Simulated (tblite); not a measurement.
# GFN2-xTB run of C2H9BOSi (SMILES CCBO[SiH3])

We compute a structure relaxation of C2H9BOSi. The job is set up through a Python script.

Program for the calculation: tblite 0.8.0.

34 further runs of the same task are left out: 34 set aside as unsound or not needed.

## Step 1: The structure to begin with

C2H9BOSi has 14 atoms, charge 0, and is taken as a singlet. SMILES: `CCBO[SiH3]`. The coordinates come from a PBE0-D4/def2-TZVP relaxation. This is one conformer, not always the lowest. The run starts from this shape.

Bond lengths: C1–C2 1.525 Å, C2–B3 1.563 Å, B3–O4 1.356 Å, O4–Si5 1.652 Å, C1–H6 1.092 Å, C1–H7 1.093 Å, C1–H8 1.093 Å, C2–H9 1.102 Å, C2–H10 1.096 Å, B3–H11 1.209 Å, Si5–H12 1.486 Å, Si5–H13 1.483 Å, Si5–H14 1.483 Å. Some angles: C1–C2–B3 115.4°, C2–B3–O4 120.1°, B3–O4–Si5 132.1°, C1–C2–H9 109.3°, C1–C2–H10 111.5°, B3–C2–H9 105.0°, B3–C2–H10 110.2°, C2–C1–H6 112.0°, C2–C1–H7 111.2°, C2–C1–H8 111.3°.

## Step 2: A geometry optimisation at GFN2-xTB

The input, input.xyz:

```xyz
14

C     -1.610600     1.298300     1.356100
C     -0.218300     1.122300     0.759700
B      0.049000    -0.257500     0.075400
O      0.989700    -0.363700    -0.896100
Si     1.544600    -1.654600    -1.765800
H     -1.707600     2.243100     1.895900
H     -1.846300     0.491400     2.054700
H     -2.379900     1.286000     0.579500
H      0.533300     1.193100     1.562800
H      0.029900     1.939200     0.073200
H     -0.543000    -1.256700     0.413000
H      0.822000    -2.892800    -1.375400
H      2.995500    -1.806400    -1.499000
H      1.328600    -1.370900    -3.205100
```

The input, script.py:

```python
import json
import numpy as np
from tblite.interface import Calculator
from tblite.interface import symbols_to_numbers
from scipy.optimize import minimize

symbols = list(map(str, np.loadtxt("input.xyz", skiprows=2, usecols=0, dtype=str, ndmin=1)))
numbers = np.array(symbols_to_numbers(symbols))
positions = np.loadtxt("input.xyz", skiprows=2, usecols=(1, 2, 3), ndmin=2) / 0.529177210903

calculator = Calculator("GFN2-xTB", numbers, positions, charge=0, uhf=0)
calculator.set("verbosity", 0)
calculator.set("accuracy", 0.01)
last, frames, energies, grads = [None], [], [], []

def fun(x):
    calculator.update(x.reshape(-1, 3))
    last[0] = calculator.singlepoint(last[0])
    return float(last[0].get('energy')), last[0].get('gradient').ravel()

def show(x):
    e, g = fun(x)
    frames.append(x.reshape(-1, 3).tolist())
    energies.append(e)
    grads.append(g.reshape(-1, 3).tolist())
    print(f"{len(energies) - 1:4d} {e:16.9f} {np.abs(g).max():12.3e} {np.linalg.norm(g):12.3e}")

print("step      energy/Eh       max grad     grad norm")
show(positions.ravel())
opt = minimize(fun, positions.ravel(), jac=True, method="BFGS", callback=show, options={"gtol": 3e-05, "maxiter": 500})
print("converged:", opt.success, "-", opt.message)
fun(opt.x)
res = last[0]
final = opt.x.reshape(-1, 3)
print("final geometry (angstrom)")
for s, p in zip(symbols, final * 0.529177210903):
    print(f"{s:<2} {p[0]:12.6f} {p[1]:12.6f} {p[2]:12.6f}")
print(f"Total energy: {res.get('energy') * 27.211386:.8f} eV")
eps = np.atleast_2d(res.get("orbital-energies")) * 27.211386
occ = np.atleast_2d(res.get("orbital-occupations"))
filled = occ.sum(axis=0) if eps.shape[0] == 1 else occ[0]
homo = np.nonzero(filled > 0.5)[0].max()
print("  MO   occupation   energy/eV")
for i in range(max(0, homo - 4), min(eps.shape[1], homo + 5)):
    print(f"{i + 1:4d} {filled[i]:10.4f} {eps[0, i]:12.4f}")
mu = res.get("dipole") * 2.541746
print(f"dipole: {np.linalg.norm(mu):.4f} D, components " + " ".join(f"{c:.4f}" for c in mu))
q = res.get("charges")
print("Charges:", " ".join(f"{s}{i + 1}={c:+.4f}" for i, (s, c) in enumerate(zip(symbols, q))))
out = {k: np.asarray(res.get(k)).tolist() for k in ("energy", "gradient", "charges", "dipole", "orbital-energies", "orbital-occupations")}
out.update(symbols=symbols, positions=(positions * 0.529177210903).tolist(), final=final.tolist(), frames=frames, step_energies=energies, grads=grads, success=bool(opt.success))
json.dump(out, open("results.json", "w"))
```

Launch:

```bash
$ python script.py
```

Output:

```text
step      energy/Eh       max grad     grad norm
   0    -15.992297753    1.622e-02    3.591e-02
   1    -15.993340784    1.449e-02    2.392e-02
   2    -15.994440190    8.539e-03    1.697e-02
   3    -15.994759552    6.469e-03    1.461e-02
   4    -15.995113231    3.578e-03    1.044e-02
   5    -15.995262757    4.755e-03    9.893e-03
   6    -15.995484705    5.750e-03    1.143e-02
   7    -15.995724697    7.210e-03    1.241e-02
   8    -15.995955329    6.039e-03    1.055e-02
   9    -15.996098890    2.732e-03    7.846e-03
  10    -15.996198514    2.894e-03    7.371e-03
  11    -15.996303446    3.874e-03    8.830e-03
  12    -15.996468907    6.169e-03    1.106e-02
  13    -15.996715897    6.918e-03    1.251e-02
  14    -15.996965255    4.801e-03    1.099e-02
  15    -15.997143968    2.606e-03    7.778e-03
  16    -15.997235718    2.102e-03    6.401e-03
  17    -15.997303729    2.784e-03    6.371e-03
  18    -15.997387420    2.838e-03    6.648e-03
  19    -15.997465500    2.891e-03    6.543e-03
  20    -15.997536793    2.823e-03    6.182e-03
  21    -15.997603931    2.292e-03    5.973e-03
  22    -15.997669470    2.072e-03    6.011e-03
  23    -15.997733521    1.952e-03    6.030e-03
  24    -15.997796450    2.148e-03    5.784e-03
  25    -15.997853627    2.132e-03    5.412e-03
  26    -15.997905088    2.167e-03    5.327e-03
[... 70 lines of this table left out ...]
  97    -15.999015533    4.586e-05    1.074e-04
  98    -15.999015556    4.581e-05    1.163e-04
  99    -15.999015590    6.820e-05    1.394e-04
 100    -15.999015644    9.606e-05    1.652e-04
 101    -15.999015727    1.008e-04    1.777e-04
 102    -15.999015810    6.264e-05    1.635e-04
 103    -15.999015867    5.901e-05    1.485e-04
 104    -15.999015911    5.720e-05    1.499e-04
 105    -15.999015956    7.251e-05    1.520e-04
 106    -15.999016009    7.388e-05    1.366e-04
 107    -15.999016051    4.182e-05    1.030e-04
 108    -15.999016073    3.335e-05    8.253e-05
 109    -15.999016085    2.849e-05    7.823e-05
converged: True - Optimization terminated successfully.
final geometry (angstrom)
C     -1.564162     1.407236     1.338865
C     -0.215115     1.016535     0.733069
B     -0.121231    -0.486256     0.209657
O      0.744416    -0.794235    -0.735401
Si     1.589521    -1.646879    -1.806883
H     -1.542475     2.429136     1.713720
H     -1.817248     0.744639     2.162955
H     -2.351928     1.334254     0.592560
H      0.556128     1.147373     1.499521
H      0.039104     1.719816    -0.063463
H     -0.801078    -1.336754     0.673084
H      1.210883    -3.063596    -1.806017
H      2.980345    -1.476403    -1.389960
H      1.279740    -1.024067    -3.092806
Total energy: -435.35540232 eV
  MO   occupation   energy/eV
  11     2.0000     -12.1167
  12     2.0000     -11.6420
  13     2.0000     -11.4719
  14     2.0000     -11.4269
  15     2.0000     -10.4692
  16     0.0000      -5.7780
  17     0.0000      -4.8871
  18     0.0000      -4.3756
  19     0.0000      -4.2944
dipole: 0.5780 D, components 0.4770 -0.0398 -0.3239
Charges: C1=-0.1019 C2=-0.1450 B3=+0.3400 O4=-0.3740 Si5=+0.4995 H6=+0.0324 H7=+0.0308 H8=+0.0283 H9=+0.0397 H10=+0.0336 H11=-0.1150 H12=-0.0913 H13=-0.0887 H14=-0.0883
```

It took 3.3 s on 1 thread of Intel Xeon at 2.50GHz (Skylake/Cascade Lake), shared host; peak memory 0.082 GiB.

Steps, from the record of the run:

```tsv
step	energy from the first frame kept (eV)	largest force (eV/Å)
0	0.0000	1.0788
5	-0.0807	0.2488
10	-0.1061	0.2082
15	-0.1319	0.1660
20	-0.1426	0.1589
25	-0.1512	0.1666
30	-0.1617	0.1756
35	-0.1710	0.1044
40	-0.1773	0.0970
45	-0.1804	0.0444
50	-0.1816	0.0304
55	-0.1820	0.0249
60	-0.1822	0.0237
65	-0.1824	0.0231
70	-0.1825	0.0125
75	-0.1827	0.0200
80	-0.1828	0.0105
85	-0.1828	0.0076
90	-0.1828	0.0050
95	-0.1828	0.0035
100	-0.1828	0.0053
105	-0.1828	0.0047
109	-0.1828	0.0016
```

After the run. Bond lengths: C1–C2 1.530 Å, C2–B3 1.594 Å, B3–O4 1.318 Å, O4–Si5 1.609 Å, C1–H6 1.089 Å, C1–H7 1.087 Å, C1–H8 1.088 Å, C2–H9 1.095 Å, C2–H10 1.093 Å, B3–H11 1.183 Å, Si5–H12 1.466 Å, Si5–H13 1.462 Å, Si5–H14 1.462 Å. Some angles: C1–C2–B3 115.0°, C2–B3–O4 119.6°, B3–O4–Si5 161.1°, C1–C2–H9 108.3°, C1–C2–H10 109.2°, B3–C2–H9 107.5°, B3–C2–H10 110.7°, C2–C1–H6 111.0°, C2–C1–H7 110.5°, C2–C1–H8 110.5°.

## Step 3: Outcome

Level: GFN2-xTB.

| quantity | value |
| --- | --- |
| total energy at the end | -15.99902 Eh |
| dipole moment | 0.58 D |
| HOMO energy | -10.47 eV |
| LUMO energy | -5.78 eV |
| HOMO–LUMO gap | 4.69 eV |

At the final geometry: Bond lengths: C1–C2 1.530 Å, C2–B3 1.594 Å, B3–O4 1.318 Å, O4–Si5 1.609 Å, C1–H6 1.089 Å, C1–H7 1.087 Å, C1–H8 1.088 Å, C2–H9 1.095 Å, C2–H10 1.093 Å, B3–H11 1.183 Å, Si5–H12 1.466 Å, Si5–H13 1.462 Å, Si5–H14 1.462 Å. Some angles: C1–C2–B3 115.0°, C2–B3–O4 119.6°, B3–O4–Si5 161.1°, C1–C2–H9 108.3°, C1–C2–H10 109.2°, B3–C2–H9 107.5°, B3–C2–H10 110.7°, C2–C1–H6 111.0°, C2–C1–H7 110.5°, C2–C1–H8 110.5°. The optimisation took 109 steps and changed the energy by -0.183 eV.
